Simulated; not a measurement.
# As2S: one candidate structure

Aim: relax As2S from this start, 2H molybdenite type (P6_3/mmc, No. 194), and see where it ends.

Computed with an electronic-structure code (DFT r2SCAN, scalar-relativistic, plane waves, PAW, unless a step's input says otherwise).

**1. Starting point**

Symmetry: P6_3/mmc, No. 194, hexagonal system. Conventional cell: a = 3.278 Å, b = 3.278 Å, c = 12.749 Å, α = 90.00°, β = 90.00°, γ = 120.00°. Around As (site symmetry 3m) lie 3 S at 2.45 Å. Around S (site symmetry -6m2) lie 6 As at 2.45 Å.

As a file:

```xyz
6
Lattice="3.2777 0.0000 0.0000 -1.6389 2.8386 0.0000 0.0000 0.0000 12.7490" Properties=species:S:1:pos:R:3 pbc="T T T"
As    0.0000    1.8924    8.0000
As    1.6389    0.9462    1.6255
As    0.0000    1.8924   11.1235
As    1.6389    0.9462    4.7490
S     0.0000    1.8924    3.1872
S     1.6389    0.9462    9.5617
```

**2. A first look at the start**

The input, input.yaml:

```yaml
crystal:
  lattice:
    - [3.2777112138, 0.0, 0.0]
    - [-1.6388556069, 2.8385811775, 0.0]
    - [0.0, 0.0, 12.7489525325]
  atoms:
    - { symbol: As, position: [0.3333333333, 0.6666666667, 0.6275] }
    - { symbol: As, position: [0.6666666667, 0.3333333333, 0.1275] }
    - { symbol: As, position: [0.3333333333, 0.6666666667, 0.8725] }
    - { symbol: As, position: [0.6666666667, 0.3333333333, 0.3725] }
    - { symbol: S, position: [0.3333333333, 0.6666666667, 0.25] }
    - { symbol: S, position: [0.6666666667, 0.3333333333, 0.75] }
basis:
  ecutwfc: 500
kpoints:
  mp_grid: { grid: [6, 6, 2] }
hamiltonian:
  xc: r2scan
scf:
  occupations: { method: gaussian, width: 0.1 }
  lower_state_search: "off"
output:
  forces: true
  stress: true
  eigenvalues: true
```

Started as:

```bash
$ dft run input.yaml --threads 1 --pin off --max-ram 2560MiB --backend cpu --events-out ev --progress --plain --runs-dir out
```

Output, cut to the lines that bear on the results:

```text
[...]
SCF converged after 8 iterations
Free energy (F): -21264.639446 eV
[...]
E sigma→0 (E₀):  -21264.631332 eV
Entropy (-TS):   -0.016228 eV (-2.705 meV/atom)
Fermi energy:    10.305997 eV
[...]
--- Forces (eV/Å), atoms counted from 1 ---
  atom   1  As     0.00000000     0.00000000    -3.18191829
  atom   2  As     0.00000000    -0.00000000    -3.18191829
  atom   3  As     0.00000000     0.00000000     3.18191829
  atom   4  As     0.00000000    -0.00000000     3.18191829
  atom   5  S     -0.00000000     0.00000000     0.00000000
  atom   6  S      0.00000000    -0.00000000     0.00000000
[...]
--- Stress (GPa, compression-positive) ---
        2.378429       0.000000      -0.000000
        0.000000       2.378429       0.000000
       -0.000000       0.000000      24.153766
  P = ⅓ Tr σ = 9.6369 GPa (96.369 kbar)
--- Band table (eV; the first three rows and the last of 14) ---
[...]
```

Wall time 17 s (1 thread of Intel Xeon Platinum 8259CL at 2.50GHz (Skylake/Cascade Lake), shared host); peak memory 0.68 GiB.

The probe gives pressure 9.6 GPa, largest force 3.18 eV/Å, gap on this mesh none (metal). With stress or forces this large, a rough relaxation on a coarse mesh goes ahead of the careful one.

(Continued in part 2 of 4.)
